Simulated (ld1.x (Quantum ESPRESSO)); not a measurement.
# Pseudopotential generation for Cl: TM, PBE

Do these settings give a usable potential? It is generated, then checked for transferability, scattering, ghosts and hardness.

Program: ld1.x (Quantum ESPRESSO) 7.5. Reference atom: PBE, scalar-relativistic, spherical and spin-unpolarised. All values are calculated.

## Step 1: The atom and the settings

Typed settings, in words:

| Quantity | Value |
| --- | --- |
| element | chlorine (Cl, Z = 17) |
| type | norm-conserving Troullier–Martins (Kleinman–Bylander form) |
| frozen core | [Ne] |
| valence charge | 7 |
| reference configuration | 3s1.5 3p5.5 |
| partial waves | 3p (bound): rc 1.55 bohr; 3s (bound): rc 0.96 bohr |
| local potential | the s channel |
| core correction | a·sin(br)/r model core, default radius (core density twice the valence density) |

## Step 2: Generating the potential

Cl.in reads:

```
 &input
   title='Cl', zed=17., rel=1, dft='PBE', iswitch=3,
   config='[Ne] 3s1.5 3p5.5',
   nld=2, rlderiv=1.70, eminld=-4.0, emaxld=5.0, deld=0.02
 /
 &inputp
   pseudotype=2, tm=.true., lloc=0,
   nlcc=.true.,
   file_pseudopw='Cl.UPF', file_wfcaegen='ae.wfc', file_wfcncgen='nc.wfc', file_beta='beta', file_chi='chi'
 /
2
3P  2  1   5.50   0.00  1.55  1.55  0.0
3S  1  0   1.50   0.00  0.96  0.96  0.0
 &test
   configts(1)='3s1.5 3p5.5'
 /
```

Started as:

```console
$ ld1.x < Cl.in > Cl.out
```

Output in Cl.out (without the banner and most projector matrices):

```text
     Program LD1 v.7.5
     --------------------------- All-electron run ----------------------------

     Cl
     scalar relativistic calculation

     atomic number is 17.00
     dft =PBE   lsd =0 sic =0 latt =0  beta=0.20 tr2=1.0E-14
     Exchange-correlation= PBE
                           (   1   4   3   4   0   0   0)
     mesh =1157 r(mesh) = 101.16842 a.u. xmin = -7.00 dx = 0.01250
     1 Ry =  13.60569312 eV, c = 137.03599908

     n l     nl                  e(Ry)          e(Ha)          e(eV)
     1 0     1S 1( 2.00)      -202.2688      -101.1344     -2752.0073
     2 0     2S 1( 2.00)       -18.6237        -9.3118      -253.3881
     2 1     2P 1( 6.00)       -14.1347        -7.0673      -192.3123
     3 0     3S 1( 1.50)        -1.5453        -0.7727       -21.0251
     3 1     3P 1( 5.50)        -0.6520        -0.3260        -8.8713

     final scf error:  8.0E-15 reached in  29 iterations

     Etot =    -922.422609 Ry,    -461.211305 Ha,  -12550.198949 eV

     Ekin =     926.565463 Ry,     463.282731 Ha,   12606.565343 eV
     Encl =   -2199.237706 Ry,   -1099.618853 Ha,  -29922.153338 eV
     Eh   =     406.341285 Ry,     203.170642 Ha,    5528.554821 eV
     Exc  =     -56.091650 Ry,     -28.045825 Ha,    -763.165776 eV

     normalization and overlap integrals

     s(1S/1S) =  1.000000  <r> =   0.0910  <r2> =    0.0111  r(max) =   0.0596
     s(2S/2S) =  1.000000  <r> =   0.4441  <r2> =    0.2344  r(max) =   0.3603
     s(2P/2P) =  1.000000  <r> =   0.4069  <r2> =    0.2063  r(max) =   0.3025
     s(3S/3S) =  1.000000  <r> =   1.5307  <r2> =    2.7266  r(max) =   1.2735
     s(3P/3P) =  1.000000  <r> =   1.8304  <r2> =    4.0388  r(max) =   1.4252

     ------------------------ End of All-electron run ------------------------

     --------------------- Generating NC pseudopotential ---------------------

      Generating local pot.: lloc=0, matching radius rcloc =   0.9600

      Computing core charge for nlcc:

       r > 0.79 : true rho core
       r < 0.79 : rho core = a sin(br)/r    a=   7.53  b=   3.40

      Integrated core pseudo-charge :   2.26

      Wfc   3P  rcut= 1.555  Using Troullier-Martins method

     ------------------- End of pseudopotential generation -------------------

     [... the all-electron block is printed once more ...]


     Computing logarithmic derivative in   1.70840
     Computing logarithmic derivative in   1.70840
     Computing the partial wave expansion
       no projector for channel:   0
     R is outside the sphere for l=    1 j= 0.00

     ---------------------- Testing the pseudopotential ----------------------

     Cl
     scalar relativistic calculation

     atomic number is 17.00   valence charge is  7.00
     dft =PBE   lsd =0 sic =0 latt =0  beta=0.20 tr2=1.0E-14
     mesh =1157 r(mesh) = 101.16842 xmin = -7.00 dx = 0.01250

     n l     nl             e AE (Ry)        e PS (Ry)    De AE-PS (Ry)
     1 0     3S   1( 1.50)       -1.54532       -1.54530       -0.00002
     2 1     3P   1( 5.50)       -0.65203       -0.65203        0.00001

     eps = 7.4E-15  iter = 20

     Etot =    -922.422609 Ry,    -461.211305 Ha,  -12550.198949 eV
     Etotps =   -33.099679 Ry,     -16.549840 Ha,    -450.344081 eV

     Ekin =      11.374098 Ry,       5.687049 Ha,     154.752488 eV
     Encl =     -57.982121 Ry,     -28.991061 Ha,    -788.886946 eV
     Ehrt =      25.134898 Ry,      12.567449 Ha,     341.977704 eV
     Ecxc =      -9.611946 Ry,      -4.805973 Ha,    -130.777191 eV
     (Ecc =      -3.566690 Ry,      -1.783345 Ha,     -48.527284 eV)
     Epseu=      -2.014608 Ry,      -1.007304 Ha,     -27.410137 eV

     ---------------------- End of pseudopotential test ----------------------
```

Wall time 0.82 s (1 thread of Neoverse-V2, shared host). (Generation and the later configuration tests together.)

Partial waves on a coarse radial grid (AE all-electron, PS pseudo):

| r (bohr) | 3p AE | 3p PS | 3s AE | 3s PS |
| --- | --- | --- | --- | --- |
| 0.078 | -0.1418 | 0.0059 | 0.1744 | 0.0754 |
| 0.155 | -0.3010 | 0.0233 | -0.1469 | 0.1432 |
| 0.232 | -0.3621 | 0.0517 | -0.3770 | 0.1987 |
| 0.310 | -0.3311 | 0.0910 | -0.4367 | 0.2399 |
| 0.388 | -0.2379 | 0.1397 | -0.3627 | 0.2682 |
| 0.465 | -0.1133 | 0.1958 | -0.2130 | 0.2904 |
| 0.542 | 0.0231 | 0.2582 | -0.0303 | 0.3167 |
| 0.620 | 0.1599 | 0.3260 | 0.1591 | 0.3582 |
| 0.698 | 0.2870 | 0.3963 | 0.3351 | 0.4229 |
| 0.775 | 0.3986 | 0.4656 | 0.4865 | 0.5118 |
| 0.852 | 0.4949 | 0.5323 | 0.6122 | 0.6152 |
| 0.930 | 0.5766 | 0.5949 | 0.7132 | 0.7132 |
| 1.008 | 0.6427 | 0.6501 | 0.7888 | 0.7888 |
| 1.085 | 0.6935 | 0.6956 | 0.8406 | 0.8406 |
| 1.162 | 0.7311 | 0.7313 | 0.8723 | 0.8723 |
| 1.240 | 0.7572 | 0.7570 | 0.8871 | 0.8871 |
| 1.318 | 0.7728 | 0.7727 | 0.8874 | 0.8874 |
| 1.395 | 0.7795 | 0.7794 | 0.8762 | 0.8762 |
| 1.472 | 0.7787 | 0.7787 | 0.8560 | 0.8560 |
| 1.550 | 0.7719 | 0.7719 | 0.8286 | 0.8286 |
| 1.628 | 0.7599 | 0.7599 | 0.7961 | 0.7961 |
| 1.705 | 0.7441 | 0.7441 | 0.7605 | 0.7605 |
| 1.782 | 0.7253 | 0.7253 | 0.7227 | 0.7227 |
| 1.860 | 0.7038 | 0.7038 | 0.6831 | 0.6831 |
| 1.938 | 0.6806 | 0.6806 | 0.6432 | 0.6432 |
| 2.015 | 0.6564 | 0.6564 | 0.6040 | 0.6040 |

## Step 3: Testing the new file in other configurations

Cl.test.in reads:

```
 &input
   title='Cl', zed=17., rel=1, dft='PBE', iswitch=2,
   config='[Ne] 3s1.5 3p5.5'
 /
 &test
   file_pseudo='Cl.UPF', nconf=8,
   configts(1)='3s1.5 3p5.5',
   configts(2)='3s2 3p5',
   configts(3)='3s2 3p4',
   configts(4)='3s2 3p3',
   configts(5)='3s2 3p1',
   configts(6)='3s2 3p4.5',
   configts(7)='3s2 3p2',
   configts(8)='3s2 3p5.3'
 /
```

Started as:

```console
$ ld1.x < Cl.test.in > Cl.test.out
```

Cl.test.out, the pseudopotential blocks:

```text
     ---------------------- Testing the pseudopotential ----------------------

     Cl
     scalar relativistic calculation

     atomic number is 17.00   valence charge is  7.00
     dft =PBE   lsd =0 sic =0 latt =0  beta=0.20 tr2=1.0E-14
     mesh =1157 r(mesh) = 101.16842 xmin = -7.00 dx = 0.01250

     n l     nl             e AE (Ry)        e PS (Ry)    De AE-PS (Ry)
     1 0     3S   1( 1.50)       -1.54532       -1.54530       -0.00002
     2 1     3P   1( 5.50)       -0.65203       -0.65203        0.00001

     eps = 8.2E-15  iter = 20

     Etot =    -922.422609 Ry,    -461.211305 Ha,  -12550.198951 eV
     Etotps =   -33.099680 Ry,     -16.549840 Ha,    -450.344082 eV

     Ekin =      11.374098 Ry,       5.687049 Ha,     154.752487 eV
     Encl =     -57.982121 Ry,     -28.991061 Ha,    -788.886946 eV
     Ehrt =      25.134898 Ry,      12.567449 Ha,     341.977704 eV
     Ecxc =      -9.611946 Ry,      -4.805973 Ha,    -130.777191 eV
     (Ecc =      -3.566690 Ry,      -1.783345 Ha,     -48.527284 eV)
     Epseu=      -2.014608 Ry,      -1.007304 Ha,     -27.410136 eV

     ---------------------- End of pseudopotential test ----------------------

     ---------------------- Testing the pseudopotential ----------------------

     Cl
     [...]
     n l     nl             e AE (Ry)        e PS (Ry)    De AE-PS (Ry)
     1 0     3S   1( 2.00)       -1.52083       -1.52084        0.00001
     2 1     3P   1( 5.00)       -0.63174       -0.63188        0.00014

     eps = 6.1E-15  iter = 22

     Etot =    -922.868208 Ry,    -461.434104 Ha,  -12556.261628 eV
     Etotps =   -33.545248 Ry,     -16.772624 Ha,    -456.406347 eV
     dEtot_ae =      -0.445599 Ry
     dEtot_ps =      -0.445568 Ry,   Delta E=      -0.000030 Ry

     [...]
     ---------------------- End of pseudopotential test ----------------------

     ---------------------- Testing the pseudopotential ----------------------

     Cl
     [...]
     n l     nl             e AE (Ry)        e PS (Ry)    De AE-PS (Ry)
     1 0     3S   1( 2.00)       -2.35887       -2.35755       -0.00132
     2 1     3P   1( 4.00)       -1.42777       -1.42686       -0.00091

     eps = 3.0E-15  iter = 16

     Etot =    -921.848393 Ry,    -460.924196 Ha,  -12542.386341 eV
     Etotps =   -32.525621 Ry,     -16.262811 Ha,    -442.533622 eV
     dEtot_ae =       0.574216 Ry
     dEtot_ps =       0.574058 Ry,   Delta E=       0.000158 Ry

     [...]
     ---------------------- End of pseudopotential test ----------------------

     ---------------------- Testing the pseudopotential ----------------------

     Cl
     [...]
     n l     nl             e AE (Ry)        e PS (Ry)    De AE-PS (Ry)
     1 0     3S   1( 2.00)       -3.30131       -3.29717       -0.00414
     2 1     3P   1( 3.00)       -2.32879       -2.32519       -0.00359

     eps = 9.3E-15  iter = 13

     Etot =    -919.978069 Ry,    -459.989035 Ha,  -12516.939290 eV
     Etotps =   -30.657245 Ry,     -15.328622 Ha,    -417.113065 eV
     dEtot_ae =       2.444540 Ry
     dEtot_ps =       2.442435 Ry,   Delta E=       0.002105 Ry

     [...]
     ---------------------- End of pseudopotential test ----------------------

     ---------------------- Testing the pseudopotential ----------------------

     Cl
     [...]
     n l     nl             e AE (Ry)        e PS (Ry)    De AE-PS (Ry)
     1 0     3S   1( 2.00)       -5.42254       -5.40746       -0.01508  !
     2 1     3P   1( 1.00)       -4.37518       -4.35913       -0.01605  !

     eps = 2.1E-15  iter =  9

     Etot =    -913.322754 Ry,    -456.661377 Ha,  -12426.389116 eV
     Etotps =   -24.019362 Ry,     -12.009681 Ha,    -326.800075 eV
     dEtot_ae =       9.099855 Ry
     dEtot_ps =       9.080317 Ry,   Delta E=       0.019538 Ry

     [...]
     ---------------------- End of pseudopotential test ----------------------

     ---------------------- Testing the pseudopotential ----------------------

     Cl
     [...]
     n l     nl             e AE (Ry)        e PS (Ry)    De AE-PS (Ry)
     1 0     3S   1( 2.00)       -1.92498       -1.92448       -0.00050
     2 1     3P   1( 4.50)       -1.01498       -1.01476       -0.00022

     eps = 2.1E-15  iter = 18

     Etot =    -922.457888 Ry,    -461.228944 Ha,  -12550.678939 eV
     Etotps =   -33.134899 Ry,     -16.567450 Ha,    -450.823271 eV
     dEtot_ae =      -0.035279 Ry
     dEtot_ps =      -0.035220 Ry,   Delta E=      -0.000059 Ry

     [...]
     ---------------------- End of pseudopotential test ----------------------

     ---------------------- Testing the pseudopotential ----------------------

     Cl
     [...]
     n l     nl             e AE (Ry)        e PS (Ry)    De AE-PS (Ry)
     1 0     3S   1( 2.00)       -4.32741       -4.31868       -0.00873  !
     2 1     3P   1( 2.00)       -3.31582       -3.30732       -0.00850  !

     eps = 8.0E-15  iter = 10

     Etot =    -917.162526 Ry,    -458.581263 Ha,  -12478.631870 eV
     Etotps =   -27.847343 Ry,     -13.923672 Ha,    -378.882408 eV
     dEtot_ae =       5.260083 Ry
     dEtot_ps =       5.252336 Ry,   Delta E=       0.007747 Ry

     [...]
     ---------------------- End of pseudopotential test ----------------------

     ---------------------- Testing the pseudopotential ----------------------

     Cl
     [...]
     n l     nl             e AE (Ry)        e PS (Ry)    De AE-PS (Ry)
     1 0     3S   1( 2.00)       -1.29508       -1.29526        0.00018
     2 1     3P   1( 5.30)       -0.41816       -0.41840        0.00023

     eps = 4.0E-15  iter = 17

     Etot =    -923.025344 Ry,    -461.512672 Ha,  -12558.399577 eV
     Etotps =   -33.702456 Ry,     -16.851228 Ha,    -458.545279 eV
     dEtot_ae =      -0.602735 Ry
     dEtot_ps =      -0.602777 Ry,   Delta E=       0.000042 Ry

     [...]
     ---------------------- End of pseudopotential test ----------------------
```

Excitation and ionisation energies from 3s1.5 3p5.5, with the error of the potential.

```csv
valence configuration,charge,ΔE all-electron (eV),error AE − PS (meV)
3s2 3p5,0,-6.063,-0.4
3s2 3p4,+1,7.813,+2.1
3s2 3p3,+2,33.260,+29
3s2 3p1,+4,123.810,+266
3s2 3p4.5,+0.5,-0.480,-0.8
3s2 3p2,+3,71.567,+105
3s2 3p5.3,-0.3,-8.201,+0.6
```

## Step 4: Logarithmic derivatives

Taken from the files of the generation run. The phase is arctan(r·u′/u) with u = r·R, unwrapped, with energies in Ry. A pole is an energy at which the radial function vanishes at the test radius. The pseudo phase is shifted by a multiple of π to meet the all-electron one at the reference energy. Levels narrower than the energy grid can be missing from the poles. The last column is the largest difference on the grid between −1 and +1 Ry.

| channel | radius (bohr) | reference (Ry) | poles AE | poles PS | window around the reference with phases within 0.05 rad (Ry) | largest difference near zero (rad) |
| --- | --- | --- | --- | --- | --- | --- |
| s | 1.71 | -1.55 | 1.24 | 1.11 | below 3.5 | 0.008 |
| p | 1.71 | -0.65 | 2.56 | 2.44 | the whole range | 0.004 |

Phases (rad) along the scan:

| E (Ry) | s AE | s PS | p AE | p PS |
| --- | --- | --- | --- | --- |
| -4.00 | 1.062 | 1.059 | 1.189 | 1.187 |
| -3.52 | 0.955 | 0.951 | 1.145 | 1.143 |
| -3.04 | 0.772 | 0.767 | 1.084 | 1.082 |
| -2.56 | 0.430 | 0.424 | 0.995 | 0.992 |
| -2.08 | -0.167 | -0.170 | 0.852 | 0.849 |
| -1.60 | -0.766 | -0.766 | 0.599 | 0.596 |
| -1.12 | -1.111 | -1.111 | 0.137 | 0.136 |
| -0.64 | -1.295 | -1.298 | -0.486 | -0.486 |
| -0.16 | -1.405 | -1.409 | -0.944 | -0.945 |
| 0.32 | -1.479 | -1.485 | -1.194 | -1.197 |
| 0.80 | -1.532 | -1.541 | -1.339 | -1.343 |
| 1.28 | -1.574 | -1.586 | -1.430 | -1.436 |
| 1.76 | -1.609 | -1.624 | -1.495 | -1.502 |
| 2.24 | -1.639 | -1.660 | -1.544 | -1.553 |
| 2.72 | -1.667 | -1.696 | -1.583 | -1.595 |
| 3.20 | -1.694 | -1.735 | -1.617 | -1.632 |
| 3.68 | -1.721 | -1.781 | -1.648 | -1.667 |
| 4.16 | -1.750 | -1.840 | -1.677 | -1.701 |
| 4.64 | -1.781 | -1.925 | -1.707 | -1.738 |

## Step 5: Cutoff and ghost test in a Bessel basis

This step uses the generator's waves and projectors in a separate script. Basis: spherical Bessel functions vanishing at 20 bohr, q² up to the cutoff; potential fixed at the reference.

All-electron valence levels (Ry): 3p -0.6520, 3s -1.5453. The lowest levels of each channel (Ry) by cutoff; the last column sums, over occupied levels, occupation times the distance from the level at 400 Ry. A positive value at high cutoff is not a bound level.

| cutoff (Ry) | p #1 | s #1 | d #1 | f #1 | Σ f·Δε (mRy) |
| --- | --- | --- | --- | --- | --- |
| 8 | -0.5919 | -1.2807 | 0.0750 | 0.1193 | 727.4 |
| 21 | -0.6499 | -1.4296 | 0.0750 | 0.1193 | 185.3 |
| 45 | -0.6520 | -1.4672 | 0.0750 | 0.1193 | 117.4 |
| 90 | -0.6520 | -1.5392 | 0.0750 | 0.1193 | 9.1 |
| 160 | -0.6520 | -1.5442 | 0.0750 | 0.1193 | 1.6 |
| 230 | -0.6520 | -1.5447 | 0.0750 | 0.1193 | 0.8 |
| 300 | -0.6520 | -1.5451 | 0.0750 | 0.1193 | 0.3 |
| 400 | -0.6520 | -1.5452 | 0.0750 | 0.1193 | 0.0 |

The sum stays within 10 mRy from 90 Ry and within 1 mRy from 230 Ry. The sum leaves out empty levels, which can need more. Ghost test: no level below the all-electron spectrum of its channel (p, s, d, f tested).

## Step 6: What came out

```
                                                quantity                  value
               cutoffs for 10 and 1 mRy, occupied levels       90 Ry and 230 Ry
                                            bound ghosts             none found
                            largest test error (AE − PS)  +266 meV, for 3s2 3p1
largest phase difference near zero energy, channels read              0.008 rad
```

What this shows: The worst unpolarised test, 3s2 3p1, is off by 266 meV on 123.8 eV; by total energies transferability rates as fair for so large an energy. That test lies far up in energy; among those under 40 eV, nearer to bonding, the largest error is 29 meV. It counts as hard, with 90 Ry needed at the looser tolerance. The tighter tolerance needs 230 Ry, and converged work needs a cutoff nearer that. The slowest occupied level is 3s: taken alone it needs 180 Ry to come within 1 mRy, against 30 Ry for 3p. No bound ghost shows below the valence levels. Near zero energy the phases of the channels with partial waves agree within 0.008 rad. All of this concerns the isolated atom, not yet a solid.
